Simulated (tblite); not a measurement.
**C3H4BO (SMILES [C]#CBOC) at GFN2-xTB**

What is the vertical doublet–quartet gap of C3H4BO at GFN2-xTB? 

The calculation is run with tblite 0.8.0.

19 further runs of the same task are left out: 19 set aside as unsound or not needed.

**1. Starting point**

C3H4BO has 9 atoms, charge 0, and is taken as a doublet. SMILES: `[C]#CBOC`. Geometry: relaxed at GFN2-xTB. This is one conformer, not always the lowest.

Bond lengths: C1–C2 1.203 Å, C2–B3 1.536 Å, B3–O4 1.314 Å, O4–C5 1.405 Å, B3–H6 1.172 Å, C5–H7 1.092 Å, C5–H8 1.093 Å, C5–H9 1.092 Å. Some angles: C1–C2–B3 171.9°, C2–B3–O4 123.6°, B3–O4–C5 127.6°, C2–B3–H6 118.3°, O4–B3–H6 118.0°, O4–C5–H7 108.7°, O4–C5–H8 111.3°, O4–C5–H9 108.4°, H7–C5–H8 109.5°, H7–C5–H9 109.0°.

**2. Energy and forces at GFN2-xTB**

The input, geom.xyz:

```xyz
9

C     -2.392780    -0.963460    -0.785420
C     -1.763730    -0.183890    -0.119230
B     -0.783430     0.720020     0.643890
O      0.523220     0.628820     0.538560
C      1.257900    -0.265760    -0.257410
H     -1.222430     1.536870     1.360730
H      1.797450     0.304050    -1.017510
H      0.604160    -0.995070    -0.743170
H      1.979650    -0.781580     0.379560
```

The input, calc.py:

```python
"""GFN2-xTB energy and gradient with ASE"""
import json
import numpy as np
from ase.io import read
from tblite.ase import TBLite
from ase.units import kcal, mol as mol_
from ase.units import Debye

system = read("geom.xyz")
start = system.get_positions()

system.calc = TBLite(
    method="GFN2-xTB",
    charge=0,
    multiplicity=2,
    accuracy=0.1,
    spin_polarization=1.0,
    verbosity=0,
)
print(f"E: {system.get_potential_energy() / (kcal / mol_):.6f} kcal/mol")
print(f"Dipole: {np.linalg.norm(system.get_dipole_moment()) / Debye:.4f} D")
for a, q in zip(system, system.get_charges()):
    print(f"{a.symbol}{a.index + 1} {q:+.4f}")
print("Forces (eV/angstrom):")
for a, F in zip(system, system.get_forces()):
    print(f"{a.symbol:<2} {F[0]:11.6f} {F[1]:11.6f} {F[2]:11.6f}")
json.dump(dict(energy=system.get_potential_energy(), forces=system.get_forces().tolist(), dipole=system.get_dipole_moment().tolist(), charges=system.get_charges().tolist(),
               symbols=system.get_chemical_symbols(), start=start.tolist(), final=system.positions.tolist()), open("results.json", "w"))
```

The run is started by

```sh
$ python calc.py
```

The program printed:

```text
E: -8548.309827 kcal/mol
Dipole: 2.1271 D
C1 -0.0974
C2 -0.1059
B3 +0.3313
O4 -0.2665
C5 +0.0250
H6 -0.0592
H7 +0.0591
H8 +0.0536
H9 +0.0600
Forces (eV/angstrom):
C    -0.063507   -0.038628   -0.029413
C     0.078030   -0.001716   -0.002394
B    -0.140589   -0.007464   -0.001847
O     0.122216    0.049814    0.029732
C    -0.041881   -0.015124   -0.006697
H     0.038988    0.015349    0.013355
H     0.001946    0.001046    0.005412
H     0.008063   -0.002661   -0.007299
H    -0.003266   -0.000616   -0.000849
```

Run time: 1.7 s. Hardware: 1 thread of Intel Xeon at 2.50GHz (Skylake/Cascade Lake), shared host.

**3. The quartet**

geom.xyz is that of step 2.

The input, xtb_job.py:

```python
import json
import numpy as np
from tblite.interface import Calculator
from tblite.interface import symbols_to_numbers

symbols = list(map(str, np.loadtxt("geom.xyz", skiprows=2, usecols=0, dtype=str, ndmin=1)))
numbers = np.array(symbols_to_numbers(symbols))
positions = np.loadtxt("geom.xyz", skiprows=2, usecols=(1, 2, 3), ndmin=2) / 0.529177210903

xtb = Calculator("GFN2-xTB", numbers, positions, charge=0, uhf=3)
xtb.set("accuracy", 0.1)
xtb.add("spin-polarization", 1.0)
wfn = xtb.singlepoint()

print(f"E(total): {wfn.get('energy') * 2625.4996:.8f} kJ/mol")
eps = np.atleast_2d(wfn.get("orbital-energies")) * 27.211386
occ = np.atleast_2d(wfn.get("orbital-occupations"))
filled = occ.sum(axis=0) if eps.shape[0] == 1 else occ[0]
homo = np.nonzero(filled > 0.5)[0].max()
print("  MO   occupation   energy/eV")
for i in range(max(0, homo - 4), min(eps.shape[1], homo + 5)):
    print(f"{i + 1:4d} {filled[i]:10.4f} {eps[0, i]:12.4f}")
mu = wfn.get("dipole") * 2.541746
print(f"|mu|: {np.linalg.norm(mu):.4f} D, components " + " ".join(f"{c:.4f}" for c in mu))
q = wfn.get("charges")
g = wfn.get("gradient")
print("atom     charge      dE/dx        dE/dy        dE/dz   (Eh/bohr)")
for i, s in enumerate(symbols):
    print(f"{s:<2}{i + 1:<3} {q[i]:9.4f} {g[i, 0]:12.7f} {g[i, 1]:12.7f} {g[i, 2]:12.7f}")
print(f"gradient norm {np.linalg.norm(g):.6f} Eh/bohr")
out = {k: np.asarray(wfn.get(k)).tolist() for k in ("energy", "gradient", "charges", "dipole", "orbital-energies", "orbital-occupations")}
out.update(symbols=symbols, positions=(positions * 0.529177210903).tolist())
json.dump(out, open("results.json", "w"))
```

The run is started by

```sh
$ python xtb_job.py
```

The program printed:

```text
------------------------------------------------------------
  cycle        total energy    energy error   density error
------------------------------------------------------------
      1     -13.31143127026  -1.3525241E+01   2.4330345E-01
      2     -13.23931061366   7.2120657E-02   1.9903921E-01
      3     -12.72630301366   5.1300760E-01   1.4810545E-01
      4     -13.26449120086  -5.3818819E-01   1.0754789E-01
      5     -13.41548809867  -1.5099690E-01   5.1384076E-02
      6     -13.43449636591  -1.9008267E-02   4.2081134E-02
      7     -13.43324272049   1.2536454E-03   4.2804514E-02
      8     -13.45811116785  -2.4868447E-02   1.1434401E-02
      9     -13.45834457608  -2.3340824E-04   7.8491169E-03
     10     -13.45842207847  -7.7502390E-05   5.7673440E-03
     11     -13.45784296981   5.7910866E-04   7.2651210E-03
     12     -13.45853381499  -6.9084518E-04   2.6470807E-03
     13     -13.45851819950   1.5615499E-05   1.7816918E-03
     14     -13.45854064646  -2.2446962E-05   5.9174906E-04
     15     -13.45854116865  -5.2219000E-07   4.3339399E-04
     16     -13.45854110620   6.2442377E-08   2.7825934E-04
     17     -13.45854163333  -5.2712471E-07   1.0572765E-04
     18     -13.45854180129  -1.6796106E-07   8.5370261E-06
     19     -13.45854180178  -4.9309357E-10   6.1966454E-06
     20     -13.45854180182  -4.1136872E-11   2.1138122E-06
     21     -13.45854180183  -8.3417717E-12   7.4923646E-07
------------------------------------------------------------

 total:                                   0.022 sec
E(total): -35335.39611730 kJ/mol
  MO   occupation   energy/eV
  10     1.0000     -12.3596
  11     1.0000     -12.2436
  12     1.0000     -12.0129
  13     1.0000     -10.8858
  14     1.0000      -6.7444
  15     0.0000      -5.5391
  16     0.0000      -2.9502
  17     0.0000       1.5679
  18     0.0000       3.6900
|mu|: 1.1277 D, components 1.0904 -0.2016 -0.2056
atom     charge      dE/dx        dE/dy        dE/dz   (Eh/bohr)
C 1     -0.0843    0.0917599    0.1059631    0.0902812
C 2     -0.0468   -0.1155767   -0.1301497   -0.1107235
B 3      0.2348    0.0672954    0.0264945    0.0218434
O 4     -0.2928   -0.0503732    0.0021302    0.0018589
C 5      0.0327    0.0045375   -0.0044173   -0.0035193
H 6      0.0121    0.0042048   -0.0016606   -0.0014288
H 7      0.0515   -0.0008443    0.0003314    0.0013219
H 8      0.0392   -0.0002773    0.0004012    0.0002099
H 9      0.0535   -0.0007260    0.0009071    0.0001563
gradient norm 0.280513 Eh/bohr
```

Run time: 0.39 s. Hardware: 1 thread of Intel Xeon at 2.50GHz (Skylake/Cascade Lake), shared host.

**4. Results**

At GFN2-xTB:

```
                                        quantity         value
                           doublet: total energy  -13.62260 Eh
                          doublet: dipole moment        2.13 D
               doublet: largest force on an atom    0.141 eV/Å
                           quartet: total energy  -13.45854 Eh
                          quartet: dipole moment        1.13 D
  quartet: HOMO energy (as the program lists it)      -6.74 eV
  quartet: LUMO energy (as the program lists it)      -5.54 eV
               quartet: largest force on an atom   10.608 eV/Å
vertical energy of the quartet above the doublet      4.464 eV
```

At this shape the quartet lies 4.46 eV (103 kcal/mol) above the doublet. Mulliken charges (quartet) run from -0.29 on O4 to +0.23 on B3.
